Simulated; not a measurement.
# BP (ordered beta-tin type): the structure under pressure

Aim: for BP (ordered beta-tin type), follow the structure under pressure.

Computed with an electronic-structure code (DFT LDA, scalar-relativistic, plane waves, PAW, unless a step's input says otherwise).

**1. The system as given**

It takes space group I-4m2 (No. 119, tetragonal). The conventional cell has a = 4.200 Å, b = 4.200 Å, c = 2.300 Å, α = 90.00°, β = 90.00°, γ = 90.00°. B (site symmetry -4m2) has 4 P at 2.18 Å and 2 B at 2.30 Å as nearest neighbours. P (site symmetry -4m2) is surrounded by 4 B at 2.18 Å and 2 P at 2.30 Å.

Coordinates:

```cif
data_structure
_symmetry_space_group_name_H-M 'P 1'
_symmetry_Int_Tables_number 1
_cell_length_a 3.1847
_cell_length_b 3.1847
_cell_length_c 3.1847
_cell_angle_alpha 97.492
_cell_angle_beta 97.492
_cell_angle_gamma 137.665
_cell_volume 20.29
loop_
_atom_site_label
_atom_site_type_symbol
_atom_site_fract_x
_atom_site_fract_y
_atom_site_fract_z
_atom_site_occupancy
B1 B 0.00000 0.00000 0.00000 1
P1 P 0.75000 0.25000 0.50000 1
```

**2. Cell and atoms relaxed at 60 GPa**

input.yaml

```yaml
crystal:
  lattice:
    - [-2.1, 2.1, 1.15]
    - [2.1, -2.1, 1.15]
    - [2.1, 2.1, -1.15]
  atoms:
    - { symbol: B, position: [0.0, 0.0, 0.0] }
    - { symbol: P, position: [0.75, 0.25, 0.5] }
scf:
  occupations: { method: gaussian, width: 0.1 }
output:
  forces: true
  stress: true
  eigenvalues: true
  write_density: true
  write_potential: true
  elf: true
  volumetric_format: npy
hamiltonian:
  xc: lda
basis:
  ecutwfc: 560
kpoints:
  mp_grid: { grid: [16, 16, 16] }
relax:
  f_tol: 0.003
  max_steps: 60
  cell: { stress_tol: 0.02, p_target: 60 }
```

Started as:

```
> dft run input.yaml --threads 1 --pin off --max-ram 2867MiB --backend cpu --events-out ev --progress --plain --runs-dir out
```

The program printed:

```text
Engine: dft, x86_64-unknown-linux-gnu
Pseudopotentials: kind: paw
Pseudopotential: B, paw, valence charge 3, recommended cutoff 420 eV (normal), B.paw
Pseudopotential: P, paw, valence charge 5, recommended cutoff 420 eV (normal), P.paw
Functional definition: SPW92
  exchange = slater_x
  correlation = pw_c
Crystal: 2 atoms, lattice volume = 20.286 Å³
Basis set: ecut = 560 eV, 617 PW (Γ)
Bands: 8, of which v1, the nominal top of the filled ones, is band 4 counted from 1 (3 counted from 0)
Symmetry: 8 space group operations
Space group: I-4m2 (ITA 119), of the structure as read, at distance tolerance 2.7e-5 Å
k-points: 349 of 4096 (time reversal used)
Non-local potential: B, projectors of the file, l = 0: 2, l = 1: 2, l = 2: 1
Non-local potential: P, projectors of the file, l = 0: 2, l = 1: 2, l = 2: 2
PAW form: soft (Blöchl's): semilocal exchange-correlation on the pseudo side does not see the compensation charge
PAW frozen core: B, regenerated for the run's functional, and the local potential with it (the file was generated under x = pbe(κ = 0.804, μ = 0.2195149727645171), c = pbe(β = 0.06672455060314922))
PAW frozen core: P, regenerated for the run's functional, and the local potential with it (the file was generated under x = pbe(κ = 0.804, μ = 0.2195149727645171), c = pbe(β = 0.06672455060314922))
PAW one-centre angular grid: B, 110 points (default); XC on 64 Gauss nodes
PAW one-centre angular grid: P, 110 points (default); XC on 64 Gauss nodes
Initial density: superposition of atomic densities (neutral atoms: chi_scale 0, normalization atom), corrected by the library's trained network
Initial wavefunctions: pseudopotential atomic-orbital guess
Functional: x = slater, c = lda
SCF iter   1: F=—  HF=-874.333772 eV  |F-HF|=—  |Δ(HF+E_count)|=         —  Δρ=6.61e-3  dr2=8.01e-3  ethr=1.77e-3  ⟨swp⟩=5.4  Hψ=23124  notcnv=0
preconditioner: auto → none  [metal: Δε(μ)=0.002 eV  Ē_g=12.193 eV  σ=0.100 eV  W_gap=0.01  n_scr=4 (ndim 8)  ℏωp=23.3 eV  f_vac=0.000  D(μ)=0.64/eV (n_scr^D=4)  sad-step TF]
SCF iter   2: F=—  HF=-874.331799 eV  |F-HF|=—  |Δ(HF+E_count)|=   1.97e-3  Δρ=3.75e-3  dr2=2.91e-3  ethr=1.00e-4  ⟨swp⟩=1.0  Hψ=5584  notcnv=0
SCF iter   3: F=—  HF=-874.330850 eV  |F-HF|=—  |Δ(HF+E_count)|=   9.49e-4  Δρ=4.55e-4  dr2=3.32e-5  ethr=3.64e-5  ⟨swp⟩=2.2  Hψ=4153  notcnv=0
SCF iter   4: F=—  HF=-874.330837 eV  |F-HF|=—  |Δ(HF+E_count)|=   1.30e-5  Δρ=1.14e-4  dr2=1.92e-6  ethr=4.14e-7  ⟨swp⟩=1.9  Hψ=3845  notcnv=0
iter 5 did not close the SCF: its close was put off for the readings that it lacked (scf_convergence_deferred on its scf_iter line)
SCF iter   5: F=-874.330836 eV  HF=-874.330836 eV  |F-HF|=4.41e-8  |Δ(HF+E_count)|=   7.84e-7  Δρ=2.17e-5  dr2=7.65e-8  ethr=2.41e-8  ⟨swp⟩=2.7  Hψ=4132  notcnv=0
SCF iter   6: F=-874.330836 eV  HF=-874.330836 eV  |F-HF|=1.31e-9  |Δ(HF+E_count)|=   2.78e-8  Δρ=3.85e-6  dr2=2.30e-9  ethr=9.56e-10  ⟨swp⟩=6.0  Hψ=15038  notcnv=0
SCF 1 converged in 6 iterations: F = -874.330836 eV  dr2 = 2.30e-9
relax step   1: F+E_penalty+E_count = -874.33083601 eV  Δ(F+E_penalty+E_count) = +0.000e0 eV  max|allowed force component| = 1.388e-17 eV/Å  Δτ_max = 0.0000 Å  P = -10.432 GPa  Ω = 20.286 Å³  (6 SCF iters, dr2 threshold 1.00e-7 eV, accepted)
Crystal: 2 atoms, lattice volume = 17.827 Å³
Basis set: ecut = 560 eV, 541 PW (Γ)
Initial density: handed on by an earlier stage of this run
Initial wavefunctions: those handed on with the density
iter 1 solved again at ethr=7.13e-4 eV; its pass at ethr=3.10e-3 eV (dr2=5.70e-2 eV) is discarded
SCF iter   1: F=—  HF=-874.396137 eV  |F-HF|=—  |Δ(HF+E_count)|=         —  Δρ=1.69e-2  dr2=5.64e-2  ethr=7.13e-4  ⟨swp⟩=1.0  Hψ=26687  notcnv=0
preconditioner: auto → none  [metal: Δε(μ)=0.005 eV  Ē_g=13.372 eV  σ=0.100 eV  W_gap=0.03  n_scr=4 (ndim 8)  ℏωp=24.9 eV  f_vac=0.000  D(μ)=0.68/eV (n_scr^D=4)]
SCF iter   2: F=—  HF=-874.379813 eV  |F-HF|=—  |Δ(HF+E_count)|=   1.63e-2  Δρ=6.91e-3  dr2=8.96e-3  ethr=7.05e-4  ⟨swp⟩=2.1  Hψ=3919  notcnv=0
SCF iter   3: F=—  HF=-874.376539 eV  |F-HF|=—  |Δ(HF+E_count)|=   3.27e-3  Δρ=4.41e-4  dr2=1.96e-5  ethr=1.12e-4  ⟨swp⟩=2.1  Hψ=3687  notcnv=0
SCF iter   4: F=—  HF=-874.376535 eV  |F-HF|=—  |Δ(HF+E_count)|=   3.71e-6  Δρ=5.17e-5  dr2=3.15e-7  ethr=2.44e-7  ⟨swp⟩=2.5  Hψ=4199  notcnv=0
iter 5 did not close the SCF: its close was put off for the readings that it lacked (scf_convergence_deferred on its scf_iter line)
SCF iter   5: F=-874.376535 eV  HF=-874.376535 eV  |F-HF|=3.59e-10  |Δ(HF+E_count)|=   5.14e-8  Δρ=5.95e-6  dr2=2.03e-9  ethr=3.94e-9  ⟨swp⟩=2.3  Hψ=3842  notcnv=0
SCF iter   6: F=-874.376535 eV  HF=-874.376535 eV  |F-HF|=3.64e-12  |Δ(HF+E_count)|=  7.22e-10  Δρ=4.37e-7  dr2=1.69e-11  ethr=2.54e-11  ⟨swp⟩=4.6  Hψ=13302  notcnv=0
the search or the solves at the SCF's close seem to have found levels that the self-consistency loop had missed (the run counts 1). By its estimate they hold under 1e-12 electrons; where the run keeps them, the occupations were computed again with them
SCF 2 converged in 6 iterations: F = -874.376535 eV  dr2 = 1.69e-11
relax step   2: F+E_penalty+E_count = -874.37653534 eV  Δ(F+E_penalty+E_count) = -4.570e-2 eV  max|allowed force component| = 1.943e-16 eV/Å  Δτ_max = 0.0000 Å  P = +13.963 GPa  Ω = 17.827 Å³  energy of the carried Pulay correction = +2.149e-4 eV  (6 SCF iters, dr2 threshold 2.00e-7 eV, accepted)
Crystal: 2 atoms, lattice volume = 15.849 Å³
Basis set: ecut = 560 eV, 493 PW (Γ)
iter 1 solved again at ethr=9.18e-4 eV; its pass at ethr=3.10e-3 eV (dr2=7.34e-2 eV) is discarded
SCF iter   1: F=—  HF=-874.112200 eV  |F-HF|=—  |Δ(HF+E_count)|=         —  Δρ=2.13e-2  dr2=7.32e-2  ethr=9.18e-4  ⟨swp⟩=1.0  Hψ=26699  notcnv=0
preconditioner: auto → none  [metal: Δε(μ)=0.022 eV  Ē_g=14.564 eV  σ=0.100 eV  W_gap=0.12  n_scr=4 (ndim 8)  ℏωp=26.4 eV  f_vac=0.000  D(μ)=0.36/eV (n_scr^D=0)]
SCF iter   2: F=—  HF=-874.086813 eV  |F-HF|=—  |Δ(HF+E_count)|=   2.54e-2  Δρ=6.18e-3  dr2=4.71e-3  ethr=9.16e-4  ⟨swp⟩=2.6  Hψ=5175  notcnv=0
SCF iter   3: F=—  HF=-874.084934 eV  |F-HF|=—  |Δ(HF+E_count)|=   1.88e-3  Δρ=2.55e-3  dr2=6.24e-4  ethr=5.88e-5  ⟨swp⟩=2.0  Hψ=4149  notcnv=0
SCF iter   4: F=—  HF=-874.084652 eV  |F-HF|=—  |Δ(HF+E_count)|=   2.82e-4  Δρ=2.44e-4  dr2=4.12e-6  ethr=7.80e-6  ⟨swp⟩=2.0  Hψ=4169  notcnv=0
SCF iter   5: F=—  HF=-874.084650 eV  |F-HF|=—  |Δ(HF+E_count)|=   1.76e-6  Δρ=4.91e-6  dr2=1.43e-9  ethr=2.50e-9  ⟨swp⟩=10.0  Hψ=21046  notcnv=0
SCF iter   6: F=-874.084650 eV  HF=-874.084650 eV  |F-HF|=1.08e-11  |Δ(HF+E_count)|=  1.49e-10  Δρ=8.75e-7  dr2=4.62e-11  ethr=1.79e-11  ⟨swp⟩=4.4  Hψ=12235  notcnv=0
SCF 3 converged in 6 iterations: F = -874.084650 eV  dr2 = 4.62e-11
relax step   3: F+E_penalty+E_count = -874.08465033 eV  Δ(F+E_penalty+E_count) = +2.919e-1 eV  max|allowed force component| = 2.776e-17 eV/Å  Δτ_max = 0.0000 Å  P = +50.869 GPa  Ω = 15.849 Å³  energy of the carried Pulay correction = +4.095e-4 eV  (6 SCF iters, dr2 threshold 2.00e-7 eV, accepted)
[... 10 lines left out ...]
relax step   4: F+E_penalty+E_count = -873.90718835 eV  Δ(F+E_penalty+E_count) = +1.775e-1 eV  max|allowed force component| = 1.180e-16 eV/Å  Δτ_max = 0.0000 Å  P = +66.326 GPa  Ω = 15.303 Å³  energy of the carried Pulay correction = +4.673e-4 eV  (5 SCF iters, dr2 threshold 2.00e-7 eV, accepted)
[... 8 lines left out ...]
relax step   5: F+E_penalty+E_count = -874.01482412 eV  Δ(F+E_penalty+E_count) = -1.076e-1 eV  max|allowed force component| = 2.984e-16 eV/Å  Δτ_max = 0.0000 Å  P = +59.463 GPa  Ω = 15.576 Å³  energy of the carried Pulay correction = +4.387e-4 eV  (4 SCF iters, dr2 threshold 2.00e-7 eV, accepted)
[... 7 lines left out ...]
relax step   6: F+E_penalty+E_count = -874.00898635 eV  Δ(F+E_penalty+E_count) = +5.838e-3 eV  max|allowed force component| = 5.551e-17 eV/Å  Δτ_max = 0.0000 Å  P = +59.944 GPa  Ω = 15.560 Å³  energy of the carried Pulay correction = +4.404e-4 eV  (3 SCF iters, dr2 threshold 2.00e-7 eV, accepted)
[... 6 lines left out ...]
relax step   7: F+E_penalty+E_count = -874.00901975 eV  Δ(F+E_penalty+E_count) = -3.340e-5 eV  max|allowed force component| = 3.088e-16 eV/Å  Δτ_max = 0.0000 Å  P = +60.002 GPa  Ω = 15.560 Å³  energy of the carried Pulay correction = +4.404e-4 eV  (3 SCF iters, dr2 threshold 4.15e-8 eV, accepted)
[... 9 lines left out ...]
relax step   8: F+E_penalty+E_count = -874.00849179 eV  Δ(F+E_penalty+E_count) = +5.280e-4 eV  max|allowed force component| = 3.018e-16 eV/Å  Δτ_max = 0.0000 Å  P = +60.006 GPa  Ω = 15.560 Å³  stress off target by 2.23e-2 GPa  SCF on the basis re-selected at this cell (its energy is not comparable with the rows above)  (5 SCF iters)
[... 8 lines left out ...]
relax step   9: F+E_penalty+E_count = -874.00871165 eV  Δ(F+E_penalty+E_count) = -2.199e-4 eV  max|allowed force component| = 6.245e-17 eV/Å  Δτ_max = 0.0000 Å  P = +59.999 GPa  Ω = 15.561 Å³  energy of the carried Pulay correction = -7.110e-8 eV  (3 SCF iters, dr2 threshold 1.24e-9 eV, accepted)
iter 1 solved again at ethr=8.20e-8 eV; its pass at ethr=3.10e-3 eV (dr2=6.56e-6 eV) is discarded
SCF iter   1: F=—  HF=-874.008712 eV  |F-HF|=—  |Δ(HF+E_count)|=         —  Δρ=1.80e-6  dr2=3.42e-10  ethr=8.20e-8  ⟨swp⟩=3.2  Hψ=31044  notcnv=0
eigensolver tolerance schedule: the retry pair's looser diagonalisation over-reported the residual by 19193.13 of it (diagonalisation noise at 1.03 of the residual, at the tolerance the schedule requests for it); recorded, not acted on — ethr = c·dr2/N_el stays at c = 1.0e-1
SCF iter   2: F=—  HF=-874.008712 eV  |F-HF|=—  |Δ(HF+E_count)|=   3.39e-7  Δρ=7.04e-7  dr2=3.39e-11  ethr=4.27e-12  ⟨swp⟩=2.5  Hψ=4417  notcnv=0
SCF iter   3: F=-874.008712 eV  HF=-874.008712 eV  |F-HF|=3.41e-13  |Δ(HF+E_count)|=  4.09e-12  Δρ=2.26e-7  dr2=3.04e-12  ethr=1.00e-12  ⟨swp⟩=4.1  Hψ=11514  notcnv=0
SCF 10 converged in 3 iterations: F = -874.008712 eV  dr2 = 3.04e-12
relax step  10: F+E_penalty+E_count = -874.00871163 eV  Δ(F+E_penalty+E_count) = +1.765e-8 eV  max|allowed force component| = 5.551e-17 eV/Å  Δτ_max = 0.0000 Å  P = +59.999 GPa  Ω = 15.561 Å³  stress off target by 2.31e-3 GPa  SCF on the basis re-selected at this cell (its energy is not comparable with the rows above)  (3 SCF iters)
basis re-selected at this cell: Δ(F+E_penalty+E_count) = +1.765e-8 eV, ΔP = +0.000 GPa vs the last step (what re-selecting the basis moved, of the pressure what is left beyond the Pulay correction that the steps carried, after the strain that the cell walked since its last selection, with what the two solves' SCF thresholds leave and, on support functions, any second-order correction that the steps lacked; it is no measure of the basis error at this ecutwfc). This SCF's stress stands 2.31e-3 GPa from its target on what of the cell is left free (relax.cell.stress_tol is 2.00e-2 GPa) and its largest allowed force component is 5.55e-17 eV/Å (relax.f_tol is 3.00e-3 eV/Å): within both
SCF converged after 3 iterations
Free energy (F): -874.008712 eV
Harris-Foulkes:  -874.008712 eV  (|F-HF|=3.41e-13)
Internal energy: -874.006436 eV  (E = F + TS)
E sigma→0 (E₀):  -874.007574 eV
Entropy (-TS):   -0.002276 eV (-1.138 meV/atom)
Fermi energy:    16.144791 eV
--- Per-component energies (eV) ---
  E_band       = 66.042182
  E_kinetic    = 134.927171
  E_local      = -4.747508  (includes V_loc(G=0)·N_el)
  E_nonlocal   = 48.399496
  E_hartree    = 3.046696
  E_xc         = -99.327153
  E_vxc        = -106.922210  (∫ρ·V_xc dr)
  E_paw        = -612.992902  (= ΣΔE_a)
  E_vpaw       = -11.708157  (= ΣTr[D̂ρ^β])
  E_aug_tail   = -0.000001  (compensation charges beyond the density's cutoff)
  E_ewald      = -343.475420
  E_core_change = 0.163186  (= ΣΔE_core)
  E_smearing   = -0.002276  (= −TS)
  E_closure    = 0.000000  (closes the sum)
  Σ components = -874.008712   (vs F -874.008712, Δ=0.00e0)
--- Forces (eV/Å), atoms counted from 1 ---
  atom   1  B      0.00000000     0.00000000     0.00000000
  atom   2  P      0.00000000     0.00000000    -0.00000000
  max |Σ_I F_I| component: 1.25e-16 eV/Å
--- Stress (GPa, compression-positive) ---
       59.997692       0.000000       0.000000
        0.000000      59.997692       0.000000
        0.000000       0.000000      60.001235
  P = ⅓ Tr σ = 59.9989 GPa (599.989 kbar)
--- Band table (eV; the first three rows and the last of 349) ---
  k-point 0: bands = ["-3.7304", "12.5770", "12.5770", "17.8699", "18.8553", "24.5036", "27.1956", "28.0916"]
  k-point 1: bands = ["-3.6572", "11.8803", "12.6472", "18.1016", "19.4566", "24.3222", "26.6994", "28.0514"]
  k-point 2: bands = ["-3.4384", "10.3942", "12.8574", "18.3555", "21.0784", "23.7699", "26.0005", "27.9166"]
  k-point 348: bands = ["4.6431", "5.3542", "5.3542", "8.3745", "20.2952", "22.5710", "32.9470", "32.9470"]
--- Relaxed structure (8 steps of the walk, 8 accepted, 2 SCFs on fresh bases) ---
  F+E_penalty+E_count = -874.00871163 eV   max|allowed force component| = 5.551e-17 eV/Å   (the final SCF, on the basis selected at the relaxed cell)
  cell:  # Å, volume = 15.5606 Å³
    - [-1.8574044388957125, 1.8574044388957125, 1.1275931366378682]
    - [1.8574044388957125, -1.8574044388957125, 1.1275931366378682]
    - [1.8574044388957125, 1.8574044388957125, -1.1275931366378682]
  atoms:
    - { symbol: B, position: [2.2927737433181378e-35, 2.321433415109615e-34, 2.5507107894414288e-34] }
    - { symbol: P, position: [0.7500000000000001, 0.24999999999999994, 0.5000000000000001] }
```

Wall time 3 min (1 thread of Intel Xeon at 2.30GHz, shared host); peak memory 0.52 GiB.

The steps of the relaxation:

| step | energy from step 1 (eV/cell) | largest force component (eV/Å) | pressure (GPa) | volume (Å³) |
| --- | --- | --- | --- | --- |
| 1 | 0.0000 | 0.0000 | -10.43 | 20.29 |
| 2 | -0.0457 | 0.0000 | 13.96 | 17.83 |
| 3 | 0.2462 | 0.0000 | 50.87 | 15.85 |
| 4 | 0.4236 | 0.0000 | 66.33 | 15.30 |
| 5 | 0.3160 | 0.0000 | 59.46 | 15.58 |
| 6 | 0.3218 | 0.0000 | 59.94 | 15.56 |
| 7 | 0.3218 | 0.0000 | 60.00 | 15.56 |
| 8 | 0.3223 | 0.0000 | 60.01 | 15.56 |
| 9 | 0.3221 | 0.0000 | 60.00 | 15.56 |
| 10 | 0.3221 | 0.0000 | 60.00 | 15.56 |

Step 1 is the start. Steps 8, 10 each repeat the geometry before them on a plane-wave basis chosen anew, so the energy can jump there without any move.

Lengths and angles in the start's conventional setting:

«Before» is this run's own start.

|  | before | after | change |
| --- | --- | --- | --- |
| a (Å) | 4.200 | 3.715 | -11.6 % |
| b (Å) | 4.200 | 3.715 | -11.6 % |
| c (Å) | 2.300 | 2.255 | -1.9 % |
| volume (Å³/atom) | 10.14 | 7.78 | -23.3 % |
| shortest distance (Å) | 2.177 | 1.941 | -10.8 % |
| space group (0.01 Å) | I-4m2 | I-4m2 | same |

The run keeps the 8 symmetry operations of the start, so it could not have lowered the symmetry.

The maps below are laid out on this run's own conventional cell (a, b, c = 3.715, 3.715, 2.255 Å).

Density in a lattice plane of the grid's cell (edges 3.71 and 2.26 Å, at 0.000 of the third edge), which holds B and P.

Ten even steps from '0' (0.06 e/Å³) to '9' (0.93 e/Å³):
```
356776666778887766667765
666655445566766554455666
665543334456665443334556
544333334566766543333344
333322334577877543322333
333333345677777654333333
333344566654345666544333
555555677531013577655555
666677898620002689877666
677888999741014799988887
357999999864346899999975
246888888887778888888864
```
Columns run along the first of these edges and rows up along the second, over one cell in 24 and 12 even steps from the bottom left corner. Atoms in the plane (fractional): B at (0.00, 0.00), P at (0.50, 0.25).

ELF in the same plane.

Ten even steps from '0' (0.00) to '9' (0.91):
```
001467887888888877876410
113456556677877665565431
444444344567776544344444
655433234577877543233455
554432335677877653323445
554434455555555555443445
555556665310001356665555
666778886300000368887766
446789997300000379998764
124799998510001589999742
002689999741014799998620
001479999875557899997410
```
Columns run along the first of these edges and rows up along the second, over one cell in 24 and 12 even steps from the bottom left corner. Atoms in the plane (fractional): B at (0.00, 0.00), P at (0.50, 0.25).

Both are smooth fields of the valence electrons: close to the nuclei they are not physical.

The highest ELF values outside the cores: 0.91 on the P–B line, 0.8 Å from P; 0.75 on the P–P line, 0.9 Å from P.

[end of part 1 of 4]
